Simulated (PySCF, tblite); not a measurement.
# C6H9BS: Lewis adducts, part 3 of 4

tblite 0.8.0 and PySCF 2.14.0. Atoms count from 0.

## (17) Vibrational analysis with GFN2-xTB

Job settings and geometry (Å):

```
{"job": {"kind": "ir", "xc": "GFN2-xTB", "basis": "xTB"}, "charge": -1, "multiplicity": 1}
C     -1.589279    -1.295936     0.083337
B     -0.908600     0.037776    -0.598735
C     -1.695143     1.406361    -0.142418
C      0.685180     0.109328    -0.207146
C      1.541572    -1.024911    -0.071382
C      2.822614    -0.730768     0.249451
S      3.069610     0.971630     0.404487
C      1.386023     1.241329     0.016437
H     -1.428029    -1.321467     1.162313
H     -1.185352    -2.220501    -0.330489
H     -2.666790    -1.320083    -0.084766
H     -1.552396     1.614809     0.918789
H     -2.769443     1.325870    -0.314237
H     -1.350502     2.279789    -0.696598
H      1.200249    -2.036660    -0.211040
H      3.655234    -1.392770     0.408912
H      1.053477     2.260017    -0.008532
F     -0.980369    -0.086447    -2.045846
```

Standard output:

```text
mode    cm-1     km/mol
  1     -33.5      0.48
  2      94.7      0.85
  3     128.4      0.34
  4     164.0      0.02
  5     169.5      0.20
  6     251.5      3.82
  7     259.7      1.24
  8     266.1      1.38
  9     327.3      3.67
 10     388.5      2.07
 11     402.9      0.43
 12     483.1      8.06
 13     600.2      4.11
 14     604.0      4.11
 15     687.0     50.27
 16     727.3      4.98
 17     739.3     12.23
 18     767.4     21.19
 19     789.6      0.16
 20     795.8     24.08
 21     817.0     35.98
 22     841.2      0.69
 23     843.8      2.38
 24     873.0      5.99
 25     987.9    203.97
 26    1014.2    144.86
 27    1019.0    170.41
 28    1084.3      1.13
 29    1107.3     21.95
 30    1162.7     21.62
 31    1321.7     28.69
 32    1372.5      0.36
 33    1382.9      1.56
 34    1442.4     66.62
 35    1532.8      4.90
 36    1535.8     15.14
 37    1538.3     11.49
 38    1543.9      0.01
 39    1550.5      1.92
 40    2968.2      8.35
 41    2970.4     51.09
 42    2975.6    290.79
 43    2979.1    210.57
 44    2992.5     99.33
 45    2997.2     52.22
 46    3096.0     33.63
 47    3110.7     86.50
 48    3152.4     28.96
ZPE 352.259  H(298)-E 382.083  G(298)-E 259.760 kJ/mol  S 410.27 J/(mol K)
```

The strongest bands and the atoms that carry them (share of the mass-weighted mode):

| cm⁻¹ | km/mol | atoms |
| --- | --- | --- |
| 988 | 204.0 | B1 44 %, H11 12 %, H8 12 % |
| 1014 | 144.9 | B1 58 %, H9 11 % |
| 1019 | 170.4 | B1 49 % |
| 1442 | 66.6 | C3 29 %, C4 24 %, C7 22 %, C5 22 % |
| 2976 | 290.8 | H11 34 %, H12 21 %, H10 16 %, H8 16 % |
| 2979 | 210.6 | H13 31 %, H11 20 %, H9 19 %, H12 11 % |
| 2992 | 99.3 | H9 30 %, H10 26 %, H13 19 % |
| 3111 | 86.5 | H14 59 %, H15 33 % |

## (18) Optimising the geometry at PBE0-D3(BJ)/ma-def2-SVP

This step treats C6H9BFS−, `C[B-](C)(F)c1ccsc1`.

The job, as its differences from that of step 17:

```diff
@@ -1,2 +1,2 @@
-{"job": {"kind": "ir", "xc": "GFN2-xTB", "basis": "xTB"}, "charge": -1, "multiplicity": 1}
+{"job": {"xc": "PBE0", "basis": "ma-def2-SVP", "d3": "d3bj", "grid": 1, "kind": "geom"}, "charge": -1, "multiplicity": 1}
 C     -1.589279    -1.295936     0.083337
```

Standard output:

```text
step   0  E = -756.14095079  max force = 0.018457
step   1  E = -756.14406909  max force = 0.002362
step   2  E = -756.14432871  max force = 0.000822
step   3  E = -756.14505614  max force = 0.002445
step   4  E = -756.14551327  max force = 0.003597
step   5  E = -756.14579681  max force = 0.001574
step   6  E = -756.14610312  max force = 0.001072
step   7  E = -756.14622622  max force = 0.001250
step   8  E = -756.14627948  max force = 0.000721
step   9  E = -756.14631308  max force = 0.000155
step  10  E = -756.14631819  max force = 0.000149
optimisation converged
```

Wall time 3.2 min (1 thread of Arm Neoverse V2, shared host); peak memory 1.2 GiB.

Along the way:

| step | energy from step 0 (eV) | largest force component (eV/Å) |
| --- | --- | --- |
| 0 | 0.0000 | 0.9491 |
| 1 | -0.0849 | 0.1215 |
| 2 | -0.0919 | 0.0423 |
| 3 | -0.1117 | 0.1257 |
| 4 | -0.1242 | 0.1850 |
| 5 | -0.1319 | 0.0809 |
| 6 | -0.1402 | 0.0551 |
| 7 | -0.1436 | 0.0643 |
| 8 | -0.1450 | 0.0371 |
| 9 | -0.1459 | 0.0080 |
| 10 | -0.1461 | 0.0077 |

Distances of close pairs at the start and the end, largest changes first:

| bond | before (Å) | after (Å) | change (Å) |
| --- | --- | --- | --- |
| C3–C7 | 1.350 | 1.373 | +0.023 |
| C7–H16 | 1.072 | 1.091 | +0.019 |
| C4–C5 | 1.353 | 1.371 | +0.018 |
| B1–F17 | 1.454 | 1.472 | +0.017 |
| C0–H10 | 1.091 | 1.107 | +0.016 |
| C4–H14 | 1.077 | 1.093 | +0.016 |
| C2–H11 | 1.091 | 1.107 | +0.016 |
| C2–H12 | 1.091 | 1.106 | +0.015 |

The end geometry stands in the next job.

| at the end point | value |
| --- | --- |
| point group (found at 0.08 Å tolerance) | C1 |
| rotational constants (GHz, main isotopes) | 2.675, 0.826, 0.746 |

## (19) Single point (C6H9BFS−): wB97X-D3(BJ)/ma-def2-SVP

Geometry: PBE0-D3(BJ)/ma-def2-SVP.

Job settings and geometry (Å):

```
{"job": {"kind": "sp", "xc": "wB97X", "basis": "ma-def2-SVP", "d3": "d3bj", "grid": 2}, "charge": -1, "multiplicity": 1}
C     -1.667086    -0.732068     0.963002
B     -0.983319    -0.047169    -0.359576
C     -1.534501     1.470229    -0.619623
C      0.649864    -0.079708    -0.210106
C      1.481618    -1.094022    -0.797962
C      2.818894    -0.979288    -0.518460
S      3.123129     0.390106     0.485072
C      1.431802     0.789748     0.510286
H     -1.435941    -0.166388     1.884740
H     -1.308222    -1.766839     1.116325
H     -2.768626    -0.773373     0.862250
H     -1.289387     2.154479     0.214698
H     -2.635080     1.476045    -0.732090
H     -1.102815     1.906226    -1.539274
H      1.064822    -1.885833    -1.424997
H      3.641565    -1.615119    -0.847733
H      1.110727     1.667588     1.073020
F     -1.319238    -0.875536    -1.528691
```

Standard output:

```text
coarse grid: 15896 points
cycle   1  E = -756.6479343200  dE =  1.300e+00  |g| = 6.614e-01  |ddm| = 9.269e+00
cycle   2  E = -756.6743931309  dE = -2.646e-02  |g| = 6.980e-01  |ddm| = 5.758e+00
cycle   3  E = -756.7651826904  dE = -9.079e-02  |g| = 6.179e-02  |ddm| = 1.429e+00
cycle   4  E = -756.7662171308  dE = -1.034e-03  |g| = 3.441e-02  |ddm| = 6.276e-01
cycle   5  E = -756.7665529500  dE = -3.358e-04  |g| = 5.962e-03  |ddm| = 2.892e-01
cycle   6  E = -756.7665693945  dE = -1.644e-05  |g| = 2.248e-03  |ddm| = 9.602e-02
cycle   7  E = -756.7665720759  dE = -2.681e-06  |g| = 1.228e-03  |ddm| = 3.235e-02
final grid: 150160 points
cycle   8  E = -756.8497349237  dE = -3.409e-05  |g| = 4.888e-03  |ddm| = 1.033e-01
cycle   9  E = -756.8497358838  dE = -9.602e-07  |g| = 4.699e-03  |ddm| = 1.764e-02
cycle  10  E = -756.8497397535  dE = -3.870e-06  |g| = 4.266e-04  |ddm| = 9.007e-03
cycle  11  E = -756.8497397935  dE = -4.001e-08  |g| = 2.060e-04  |ddm| = 2.963e-03
cycle  12  E = -756.8497398067  dE = -1.319e-08  |g| = 3.518e-05  |ddm| = 9.471e-04
cycle  13  E = -756.8497398075  dE = -8.508e-10  |g| = 1.777e-05  |ddm| = 4.157e-04
converged SCF energy = -756.8497398075
```

Run time: 15 s. Hardware: 1 thread of Arm Neoverse V2, shared host; peak memory 1 GiB.

## (20) Single point (C₆H₉BFS−): wB97X-D3(BJ)/ma-def2-SVP in diethylether

Geometry: PBE0-D3(BJ)/ma-def2-SVP.

The job, as its differences from that of step 19:

```diff
@@ -1,2 +1,2 @@
-{"job": {"kind": "sp", "xc": "wB97X", "basis": "ma-def2-SVP", "d3": "d3bj", "grid": 2}, "charge": -1, "multiplicity": 1}
+{"job": {"kind": "sp", "xc": "wB97X", "basis": "ma-def2-SVP", "d3": "d3bj", "grid": 2, "solvent": "diethylether"}, "charge": -1, "multiplicity": 1}
 C     -1.667086    -0.732068     0.963002
```

Standard output:

```text
final grid: 150160 points
cycle   1  E = -756.9097715427  dE = -1.119e-03  |g| = 2.838e-02  |ddm| = 8.382e-01
cycle   2  E = -756.9098661860  dE = -9.464e-05  |g| = 2.381e-02  |ddm| = 2.401e-01
cycle   3  E = -756.9100200851  dE = -1.539e-04  |g| = 3.288e-03  |ddm| = 6.883e-02
cycle   4  E = -756.9100247791  dE = -4.694e-06  |g| = 1.320e-03  |ddm| = 2.934e-02
cycle   5  E = -756.9100255793  dE = -8.002e-07  |g| = 3.131e-04  |ddm| = 1.087e-02
cycle   6  E = -756.9100256237  dE = -4.440e-08  |g| = 9.640e-05  |ddm| = 1.527e-03
cycle   7  E = -756.9100256316  dE = -7.904e-09  |g| = 3.663e-05  |ddm| = 1.489e-03
converged SCF energy = -756.9100256316
```

It took 13 s on 1 thread of Arm Neoverse V2, shared host; peak memory 1.3 GiB.

## (21) Single point (F−): wB97X-D3(BJ)/ma-def2-SVP in diethylether

Geometry: atom.

Job settings and geometry (Å):

```
{"job": {"kind": "sp", "xc": "wB97X", "basis": "ma-def2-SVP", "d3": "d3bj", "grid": 2, "solvent": "diethylether"}, "charge": -1, "multiplicity": 1}
F      0.000000     0.000000     0.000000
```

Standard output:

```text
final grid: 11608 points
cycle   1  E = -99.8942051566  dE = -1.369e-04  |g| = 1.571e-02  |ddm| = 3.776e-02
cycle   2  E = -99.8941922079  dE =  1.295e-05  |g| = 1.723e-02  |ddm| = 1.434e-02
cycle   3  E = -99.8942393672  dE = -4.716e-05  |g| = 1.339e-03  |ddm| = 8.818e-03
cycle   4  E = -99.8942396205  dE = -2.533e-07  |g| = 1.540e-05  |ddm| = 6.929e-04
cycle   5  E = -99.8942396206  dE = -1.047e-10  |g| = 1.112e-07  |ddm| = 2.647e-05
converged SCF energy = -99.8942396206
```

It took 0.06 s on 1 thread of Arm Neoverse V2, shared host.

## (22) Relaxing the molecule with GFN2-xTB

This step treats C9H18BNS, `C[B-](C)(c1ccsc1)[N+](C)(C)C`.

Job settings and geometry (Å):

```
{"job": {"kind": "relax", "xc": "GFN2-xTB", "basis": "xTB"}, "charge": 0, "multiplicity": 1}
C     -1.623000    -1.289000     0.124300
B     -0.888500     0.098700    -0.025100
C     -1.705300     1.407600    -0.089400
C      0.678600     0.130400    -0.044400
C      1.547600    -1.033000     0.012100
C      2.869500    -0.717000    -0.027800
S      3.116300     0.997200    -0.081300
C      1.442400     1.287500    -0.057900
H     -1.681900    -1.518700     1.211200
H     -1.141100    -2.142400    -0.333900
H     -2.686900    -1.248300    -0.233900
H     -2.594400     1.382800     0.592900
H     -2.172100     1.456300    -1.091800
H     -1.169200     2.354600     0.054400
H      1.184400    -2.042600     0.032800
H      3.731100    -1.386400     0.012700
H      1.064500     2.310500    -0.082400
N     -0.664200    -0.261700    -1.582200
C     -0.446600     1.018500    -2.227200
C     -1.857900    -0.899300    -2.008900
C      0.482500    -1.100500    -1.643100
H     -0.279100     0.914600    -3.334000
H     -1.304100     1.685300    -2.068300
H      0.420300     1.503900    -1.811900
H     -1.840600    -1.176700    -3.093000
H     -2.057100    -1.822900    -1.425700
H     -2.731500    -0.233100    -1.867000
H      0.741100    -1.417300    -2.686300
H      0.316500    -2.027300    -1.069400
H      1.374500    -0.604900    -1.213100
```

Standard output:

```text
step      E/eV     max force
  0    -965.17189    8.557
  1    -968.45476    4.777
  2    -970.74012    2.787
  3    -972.33646    1.716
  4    -972.88069    1.698
  5    -973.37373    1.653
  6    -973.74157    1.103
  7    -973.99161    0.969
  8    -974.16158    0.713
  9    -974.28062    0.741
 10    -974.37482    0.687
 11    -974.45442    0.579
 12    -974.51754    0.534
 13    -974.55875    0.422
 14    -974.59261    0.356
 15    -974.62166    0.390
 16    -974.64898    0.365
 17    -974.67333    0.353
 18    -974.69743    0.341
 19    -974.72200    0.400
 20    -974.74032    0.268
 21    -974.75146    0.277
 22    -974.76126    0.269
 23    -974.77372    0.402
 24    -974.78980    0.387
 25    -974.80588    0.262
 26    -974.81869    0.210
 27    -974.82976    0.213
 28    -974.84204    0.271
 29    -974.85450    0.273
 30    -974.86505    0.216
 31    -974.87394    0.200
 32    -974.88296    0.203
 33    -974.89306    0.207
 34    -974.90326    0.248
 35    -974.91216    0.205
 36    -974.91956    0.227
 37    -974.92578    0.241
 38    -974.93258    0.198
 39    -974.94016    0.140
 40    -974.94951    0.215
 41    -974.95612    0.196
 42    -974.96368    0.191
 43    -974.96827    0.151
 44    -974.97134    0.136
 45    -974.97339    0.103
 46    -974.97506    0.078
 47    -974.97661    0.083
 48    -974.97811    0.118
 49    -974.97949    0.106
 50    -974.98080    0.100
 51    -974.98218    0.062
 52    -974.98350    0.090
 53    -974.98466    0.084
 54    -974.98571    0.067
 55    -974.98677    0.054
 56    -974.98779    0.079
 57    -974.98865    0.075
 58    -974.98922    0.037
 59    -974.98958    0.033
 60    -974.98990    0.039
 61    -974.99026    0.047
 62    -974.99065    0.042
 63    -974.99109    0.049
 64    -974.99157    0.047
 65    -974.99208    0.041
 66    -974.99253    0.048
 67    -974.99286    0.043
 68    -974.99310    0.030
 69    -974.99333    0.028
 70    -974.99355    0.026
 71    -974.99372    0.032
 72    -974.99386    0.024
 73    -974.99401    0.022
 74    -974.99419    0.030
 75    -974.99435    0.027
 76    -974.99449    0.022
 77    -974.99460    0.019
 78    -974.99475    0.030
 79    -974.99495    0.041
 80    -974.99515    0.034
 81    -974.99529    0.021
 82    -974.99537    0.015
 83    -974.99544    0.017
 84    -974.99552    0.021
 85    -974.99560    0.016
 86    -974.99565    0.014
 87    -974.99569    0.013
 88    -974.99572    0.013
 89    -974.99574    0.010
```

Relaxation path: (not every step is listed)

| step | energy from step 0 (eV) | largest force (eV/Å) |
| --- | --- | --- |
| 0 | 0.0000 | 8.5573 |
| 1 | -3.2829 | 4.7772 |
| 2 | -5.5682 | 2.7874 |
| 3 | -7.1646 | 1.7157 |
| 4 | -7.7088 | 1.6977 |
| 5 | -8.2018 | 1.6535 |
| 6 | -8.5697 | 1.1034 |
| 7 | -8.8197 | 0.9687 |
| 8 | -8.9897 | 0.7126 |
| 15 | -9.4498 | 0.3901 |
| 22 | -9.5894 | 0.2695 |
| 29 | -9.6826 | 0.2729 |
| 36 | -9.7477 | 0.2267 |
| 43 | -9.7964 | 0.1507 |
| 50 | -9.8089 | 0.1002 |
| 57 | -9.8168 | 0.0752 |
| 64 | -9.8197 | 0.0471 |
| 71 | -9.8218 | 0.0323 |
| 78 | -9.8229 | 0.0300 |
| 84 | -9.8236 | 0.0205 |
| 85 | -9.8237 | 0.0159 |
| 86 | -9.8238 | 0.0144 |
| 87 | -9.8238 | 0.0125 |
| 88 | -9.8238 | 0.0135 |
| 89 | -9.8238 | 0.0100 |

Close pairs (by a distance rule), those that changed most:

| bond | before (Å) | after (Å) | change (Å) |
| --- | --- | --- | --- |
| C4–H29 | 1.309 | 2.669 | +1.359 |
| B1–N17 | 1.614 | 1.720 | +0.106 |
| B1–C2 | 1.544 | 1.626 | +0.081 |
| C0–B1 | 1.577 | 1.627 | +0.049 |
| B1–C3 | 1.568 | 1.611 | +0.044 |
| N17–C19 | 1.419 | 1.462 | +0.043 |
| N17–C20 | 1.422 | 1.463 | +0.041 |
| C0–H10 | 1.123 | 1.089 | -0.034 |

The final coordinates are the input of the step that follows.

## (23) Vibrational analysis with GFN2-xTB

Job settings and geometry (Å):

```
{"job": {"kind": "ir", "xc": "GFN2-xTB", "basis": "xTB"}, "charge": 0, "multiplicity": 1}
C     -1.410521    -1.355886     0.422933
B     -0.755167    -0.039295    -0.271893
C     -1.639623     1.278831     0.078851
C      0.794714     0.144905     0.128524
C      1.656230    -0.910666     0.557614
C      2.913898    -0.514790     0.864075
S      3.123189     1.180137     0.649597
C      1.476838     1.321679     0.139544
H     -1.195231    -1.339832     1.489690
H     -1.038112    -2.311395     0.053700
H     -2.495915    -1.376923     0.335497
H     -1.710467     1.367966     1.161269
H     -2.666079     1.225094    -0.284386
H     -1.219277     2.218799    -0.272884
H      1.336641    -1.934364     0.642363
H      3.741602    -1.104617     1.207813
H      1.120870     2.304328    -0.101107
N     -0.764468    -0.273316    -1.976294
C     -0.438952     0.978151    -2.658030
C     -2.079468    -0.726540    -2.425441
C      0.230820    -1.275600    -2.356873
H     -0.362520     0.821253    -3.737774
H     -1.212091     1.715586    -2.463267
H      0.508828     1.356144    -2.282342
H     -2.108457    -0.807844    -3.515849
H     -2.301216    -1.697564    -1.992584
H     -2.839765    -0.021126    -2.101502
H      0.205031    -1.454859    -3.435555
H      0.030973    -2.208921    -1.837812
H      1.223404    -0.932612    -2.075756
```

Standard output:

```text
mode    cm-1     km/mol
  1      48.8      0.16
  2      69.5      1.05
  3      82.2      2.09
  4     169.5      0.20
  5     189.6      0.09
  6     218.0      0.05
  7     234.7      0.06
  8     239.0      0.16
  9     248.3      0.17
 10     253.5      0.08
 11     258.9      0.40
 12     279.7      0.21
 13     297.1      0.17
 14     313.8      0.35
 15     333.9      0.45
 16     387.3      0.21
 17     394.4      5.42
 18     421.5      2.00
 19     444.1      1.56
 20     449.2      0.32
 21     521.0      4.94
 22     551.5     67.13
 23     611.0      4.05
 24     626.3     13.24
 25     749.7      3.95
 26     761.8      9.59
 27     783.5     13.14
 28     825.3      0.45
 29     834.2     13.43
 30     847.5     17.27
 31     849.3     23.62
 32     873.6      2.40
 33     885.6     77.80
 34     890.4     17.03
 35     962.4    107.24
 36    1019.5      0.16
 37    1028.3      1.69
 38    1030.3      5.70
 39    1049.3     62.64
 40    1064.4     52.42
 41    1089.8      0.23
 42    1091.9      9.76
 43    1096.5     27.71
 44    1136.7     25.29
 45    1179.9     21.67
 46    1229.8      0.39
 47    1255.1      1.32
 48    1257.8      1.20
 49    1334.3     15.61
 50    1402.8      0.29
 51    1404.9      0.86
 52    1413.2      6.19
 53    1419.5      8.76
 54    1431.6     18.71
 55    1437.2     68.20
 56    1458.9      0.77
 57    1475.1      5.74
 58    1476.0      3.40
 59    1477.4      6.40
 60    1479.0      2.17
 61    1500.2     34.26
 62    1531.1      2.18
 63    1537.0     13.64
 64    1539.9      1.52
 65    1546.2      1.60
 66    1552.6      0.22
 67    2958.6      6.07
 68    2958.9      7.21
 69    2963.7    142.86
 70    2987.0     73.19
 71    2989.9     93.36
 72    3007.2    118.81
 73    3012.9     60.42
 74    3033.8     24.45
 75    3038.5     49.38
 76    3044.0      1.51
 77    3049.2     10.80
 78    3052.5      3.17
 79    3055.3     12.02
 80    3061.2     13.49
 81    3064.0     16.84
 82    3119.7     25.61
 83    3146.1     33.48
 84    3148.9     13.98
ZPE 673.159  H(298)-E 713.432  G(298)-E 571.807 kJ/mol  S 475.01 J/(mol K)
```

The strongest bands and the atoms that carry them (share of the mass-weighted mode):

| cm⁻¹ | km/mol | atoms |
| --- | --- | --- |
| 552 | 67.1 | B1 24 %, N17 17 %, S6 11 % |
| 886 | 77.8 | C20 13 %, C18 12 %, C19 11 % |
| 962 | 107.2 | B1 22 %, H11 17 %, H8 15 % |
| 1437 | 68.2 | C3 29 %, C7 23 %, C5 20 %, C4 19 % |
| 2964 | 142.9 | H21 34 %, H24 31 %, H27 29 % |
| 2987 | 73.2 | H9 71 %, H12 12 % |
| 2990 | 93.4 | H12 73 %, H9 15 % |
| 3007 | 118.8 | H10 75 %, H8 12 % |

## (24) Geometry optimisation at PBE0-D3(BJ)/ma-def2-SVP

This step treats C₉H₁₈BNS, `C[B-](C)(c1ccsc1)[N+](C)(C)C`.

The job, as its differences from that of step 23:

```diff
@@ -1,2 +1,2 @@
-{"job": {"kind": "ir", "xc": "GFN2-xTB", "basis": "xTB"}, "charge": 0, "multiplicity": 1}
+{"job": {"xc": "PBE0", "basis": "ma-def2-SVP", "d3": "d3bj", "grid": 1, "kind": "geom"}, "charge": 0, "multiplicity": 1}
 C     -1.410521    -1.355886     0.422933
```

Standard output:

```text
step   0  E = -830.53815240  max force = 0.012756
step   1  E = -830.54144093  max force = 0.002124
step   2  E = -830.54148996  max force = 0.000154
step   3  E = -830.54150637  max force = 0.000377
step   4  E = -830.54151447  max force = 0.000228
optimisation converged
```

Run time: 5 min. Hardware: 1 thread of Arm Neoverse V2, shared host; peak memory 1.7 GiB.

The steps of the relaxation:

| step | energy from step 0 (eV) | largest force component (eV/Å) |
| --- | --- | --- |
| 0 | 0.0000 | 0.6559 |
| 1 | -0.0895 | 0.1092 |
| 2 | -0.0908 | 0.0079 |
| 3 | -0.0913 | 0.0194 |
| 4 | -0.0915 | 0.0117 |

Close pairs (by a distance rule), those that changed most:

| bond | before (Å) | after (Å) | change (Å) |
| --- | --- | --- | --- |
| B1–N17 | 1.720 | 1.739 | +0.018 |
| C7–H16 | 1.072 | 1.090 | +0.018 |
| C3–C7 | 1.360 | 1.378 | +0.018 |
| C5–H15 | 1.073 | 1.090 | +0.017 |
| C4–C5 | 1.354 | 1.370 | +0.016 |
| C4–H14 | 1.076 | 1.092 | +0.016 |
| C2–H13 | 1.088 | 1.103 | +0.015 |
| C0–H9 | 1.090 | 1.104 | +0.014 |

The final coordinates are the input of the step that follows.

| at the end point | value |
| --- | --- |
| point group (found at 0.08 Å tolerance) | C1 |
| rotational constants (GHz, main isotopes) | 1.392, 0.513, 0.508 |
| dipole moment (D) | 4.91 |

## (25) Single point (C9H18BNS): wB97X-D3(BJ)/ma-def2-SVP

Geometry: PBE0-D3(BJ)/ma-def2-SVP.

Job settings and geometry (Å):

```
{"job": {"kind": "sp", "xc": "wB97X", "basis": "ma-def2-SVP", "d3": "d3bj", "grid": 2}, "charge": 0, "multiplicity": 1}
C     -1.408156    -1.347239     0.434801
B     -0.753209    -0.033014    -0.257484
C     -1.624459     1.295962     0.066203
C      0.812159     0.145282     0.133537
C      1.696837    -0.914071     0.535968
C      2.970129    -0.508058     0.837277
S      3.137954     1.192605     0.652506
C      1.490868     1.343889     0.165841
H     -1.233096    -1.274396     1.520972
H     -0.982206    -2.318467     0.126753
H     -2.501889    -1.412166     0.305680
H     -1.688141     1.384444     1.163321
H     -2.667955     1.253979    -0.292627
H     -1.193180     2.246740    -0.288947
H      1.387554    -1.958576     0.613809
H      3.813419    -1.112386     1.170311
H      1.099308     2.339709    -0.043153
N     -0.779223    -0.282104    -1.978122
C     -0.427190     0.963999    -2.678451
C     -2.122240    -0.706227    -2.405586
C      0.190329    -1.320597    -2.367780
H     -0.362131     0.781392    -3.763366
H     -1.191409     1.724823    -2.484685
H      0.540775     1.322062    -2.306946
H     -2.166512    -0.769467    -3.505011
H     -2.351868    -1.688458    -1.978213
H     -2.865888     0.017397    -2.052041
H      0.107527    -1.526222    -3.447440
H     -0.010894    -2.240124    -1.806071
H      1.204920    -0.979285    -2.132430
```

Standard output:

```text
coarse grid: 24712 points
cycle   1  E = -831.2763526694  dE =  2.054e+00  |g| = 5.092e-01  |ddm| = 1.371e+01
cycle   2  E = -831.3188771125  dE = -4.252e-02  |g| = 4.075e-01  |ddm| = 4.352e+00
cycle   3  E = -831.3582350480  dE = -3.936e-02  |g| = 6.895e-02  |ddm| = 1.071e+00
cycle   4  E = -831.3594945876  dE = -1.260e-03  |g| = 3.408e-02  |ddm| = 8.526e-01
cycle   5  E = -831.3598031054  dE = -3.085e-04  |g| = 5.063e-03  |ddm| = 2.154e-01
cycle   6  E = -831.3598129377  dE = -9.832e-06  |g| = 2.657e-03  |ddm| = 9.721e-02
final grid: 231520 points
cycle   7  E = -831.4454325664  dE = -6.309e-05  |g| = 5.354e-03  |ddm| = 2.412e-01
cycle   8  E = -831.4454354135  dE = -2.847e-06  |g| = 4.615e-03  |ddm| = 4.381e-02
cycle   9  E = -831.4454398150  dE = -4.402e-06  |g| = 5.227e-04  |ddm| = 1.131e-02
cycle  10  E = -831.4454398861  dE = -7.106e-08  |g| = 2.944e-04  |ddm| = 7.446e-03
cycle  11  E = -831.4454399114  dE = -2.537e-08  |g| = 4.233e-05  |ddm| = 2.187e-03
cycle  12  E = -831.4454399124  dE = -1.019e-09  |g| = 2.642e-05  |ddm| = 7.497e-04
converged SCF energy = -831.4454399124
```

Wall time 48 s (1 thread of Arm Neoverse V2, shared host); peak memory 1.7 GiB.

(Part 3 of 4 ends here.)
